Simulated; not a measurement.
# Ga3AsN2: how the settings move a single-point run

How sensitive is a single-point run of Ga3AsN2 to its settings? A reference run comes first, then five runs with altered input. The cell is built on a prototype (ordering on zincblende) and needn't be the phase found in nature.

Method: reference: DFT, r2SCAN, plane waves, PAW.

4 further runs of the same task are left out: 1 for a known fault of the program, 3 that didn't finish.

## Step 1: Starting point

Symmetry: P3m1, No. 156, trigonal system. The conventional cell has a = 3.435 Å, b = 3.435 Å, c = 8.639 Å, α = 90.00°, β = 90.00°, γ = 120.00°. Around N (site symmetry 3m) lie 4 Ga at 1.94 to 2.06 Å. N (site symmetry 3m) has 4 Ga at 1.96 to 2.06 Å as nearest neighbours. As (site symmetry 3m) is surrounded by 4 Ga at 2.30 to 2.44 Å. Ga (site symmetry 3m) is surrounded by 4 N at 1.96 to 2.06 Å. Ga (site symmetry 3m) has 3 N at 2.06 Å and 1 As at 2.44 Å as nearest neighbours. Ga (site symmetry 3m) has 1 N at 1.94 Å and 3 As at 2.30 Å as nearest neighbours.

Structure file:

```
N As Ga
1.0
     3.43459    0.00000    0.00000
    -1.71730    2.97444    0.00000
     0.00000    0.00000    8.63923
N As Ga
2 1 3
Direct
  0.00000 0.00000 0.02021
  0.33333 0.66667 0.31180
  0.66667 0.33333 0.65993
  0.33333 0.66667 0.08549
  0.66667 0.33333 0.37709
  0.00000 0.00000 0.79549
```

## Step 2: The reference run

Input file input.yaml:

```yaml
crystal:
  lattice:
    - [3.4345910193, 0.0, 0.0]
    - [-1.7172955097, 2.9744430744, 0.0]
    - [0.0, 0.0, 8.6392287942]
  atoms:
    - { symbol: "N", position: [0.0, 0.0, 0.0202057782] }
    - { symbol: "N", position: [0.3333333333, 0.6666666667, 0.3117950495] }
    - { symbol: As, position: [0.6666666667, 0.3333333333, 0.6599329005] }
    - { symbol: Ga, position: [0.3333333333, 0.6666666667, 0.0854877962] }
    - { symbol: Ga, position: [0.6666666667, 0.3333333333, 0.3770867459] }
    - { symbol: Ga, position: [0.0, 0.0, 0.7954917298] }
kpoints:
  mp_grid: { grid: [6, 6, 2] }
hamiltonian:
  xc: r2scan
scf:
  occupations: { method: fermi_dirac, width: 0.02 }
  n_extra_bands: 5
output:
  forces: true
  stress: true
  eigenvalues: true
  write_density: true
  write_potential: true
  elf: true
  volumetric_format: npy
```

The run is started by

```
dft run input.yaml --threads 4 --pin off --max-ram 4608MiB --backend cpu --events-out ev --progress --plain --runs-dir out
```

## Step 3: Changed: ecutrho_ratio 12

input.yaml: that of step 2 with these lines changed.

```diff
@@ -19,2 +19,3 @@
   n_extra_bands: 5
+  max_iter: 99
 output:
@@ -23,5 +24,3 @@
   eigenvalues: true
-  write_density: true
-  write_potential: true
-  elf: true
-  volumetric_format: npy
+basis:
+  ecutrho_ratio: 12
```

## Step 4: Changing settings: xc lda

input.yaml: that of step 2 with these lines changed.

```diff
@@ -15,3 +15,3 @@
 hamiltonian:
-  xc: r2scan
+  xc: lda
 scf:
@@ -23,5 +23 @@
   eigenvalues: true
-  write_density: true
-  write_potential: true
-  elf: true
-  volumetric_format: npy
```

## Step 5: Changing settings: occupations.width 0.2

input.yaml: that of step 2 with these lines changed.

```diff
@@ -17,3 +17,3 @@
 scf:
-  occupations: { method: fermi_dirac, width: 0.02 }
+  occupations: { method: fermi_dirac, width: 0.2 }
   n_extra_bands: 5
@@ -23,5 +23 @@
   eigenvalues: true
-  write_density: true
-  write_potential: true
-  elf: true
-  volumetric_format: npy
```

## Step 6: Variant: occupations.method gaussian, occupations.width 0.2

input.yaml: that of step 2 with these lines changed.

```diff
@@ -17,3 +17,3 @@
 scf:
-  occupations: { method: fermi_dirac, width: 0.02 }
+  occupations: { method: gaussian, width: 0.2 }
   n_extra_bands: 5
@@ -23,5 +23 @@
   eigenvalues: true
-  write_density: true
-  write_potential: true
-  elf: true
-  volumetric_format: npy
```

## Step 7: Changed: preconditioner none

input.yaml: that of step 2 with these lines changed.

```diff
@@ -19,2 +19,3 @@
   n_extra_bands: 5
+  mixing: { preconditioner: none }
 output:
@@ -23,5 +24 @@
   eigenvalues: true
-  write_density: true
-  write_potential: true
-  elf: true
-  volumetric_format: npy
```

What does the calculation give? Wanted: for each run, ending; energy change; pressure; gap; force.

**Answer**, as computed:

| run | ending | energy change | pressure (GPa) | gap (eV) | force (eV/Å) | cycles | time |
| --- | --- | --- | --- | --- | --- | --- | --- |
| reference | converged | 0 | 0.0 | 0.00 | 0.04 | 11 | 7.8 s |
| 1: ecutrho_ratio 12 | converged | 0.0 meV/atom | 0.0 | 0.00 | 0.04 | 11 | 11 s |
| 2: xc lda | converged | not comparable | -3.7 | 0.00 | 0.34 | 11 | 2.5 s |
| 3: occupations.width 0.2 | converged | -1.6 meV/atom (σ→0) | 0.2 | 0.00 | 0.23 | 7 | 5.3 s |
| 4: occupations.method gaussian, occupations.width 0.2 | converged | -0.6 meV/atom (σ→0) | 0.1 | 0.00 | 0.09 | 8 | 5.7 s |
| 5: preconditioner none | converged | 0.0 meV/atom | 0.0 | 0.00 | 0.04 | 10 | 5.9 s |

Times don't compare one to one where runs were asked for different outputs or read a saved state (see the inputs); cycles may leave out searches for a lower state.

Residual by cycle in the longest SCF loop of each run; runs are numbered as in the table. The quantity is the density residual dr2, in eV.

| cycle | reference | run 1 | run 2 | run 3 | run 4 | run 5 |
| --- | --- | --- | --- | --- | --- | --- |
| 1 | 0.122 | 0.122 | 0.275 | 0.094 | 0.122 | 0.122 |
| 2 | 0.0493 | 0.0494 | 0.0833 | 0.061 | 0.204 | 0.3 |
| 3 | 0.00966 | 0.00964 | 0.0144 | 0.00378 | 0.00205 | 0.0262 |
| 4 | 8.2e-4 | 7.9e-4 | 4.9e-4 | 1.8e-4 | 0.00122 | 0.00609 |
| 5 | 2.2e-4 | 2.2e-4 | 1.0e-4 | 5.5e-6 | 1.1e-4 | 0.0012 |
| 6 | 5.2e-5 | 5.1e-5 | 5.4e-5 | 6.6e-7 | 3.2e-6 | 9.1e-4 |
| 7 | 1.5e-5 | 1.5e-5 | 9.2e-6 | 2.6e-8 | 1.1e-6 | 5.2e-5 |
| 8 | 5.0e-6 | 4.7e-6 | 2.7e-6 | - | 2.7e-8 | 2.2e-6 |
| 9 | 1.2e-6 | 1.2e-6 | 4.0e-7 | - | - | 2.3e-7 |
| 10 | 1.5e-7 | 1.5e-7 | 1.8e-7 | - | - | 2.2e-8 |
| 11 | 1.6e-8 | 1.6e-8 | 2.1e-8 | - | - | - |

What this shows: The pressure spans -3.7 to 0.2 GPa over the reference and the converged variants. Semilocal functionals close small gaps, so the missing gap need not be the real solid's. Of the variants the dearest is «ecutrho_ratio 12» (11 s), the cheapest «xc lda» (2.5 s), on a shared host.

Run times: 7 timed runs behind this (inputs of 6 atoms; 1 unconverged or failed) lasted 2.5 to 58 s of wall time each (median 5.9 s), on 4 threads of Arm Neoverse N1. For example: r2SCAN single point, 7.8 s. The machines were shared, and the program was a development build.
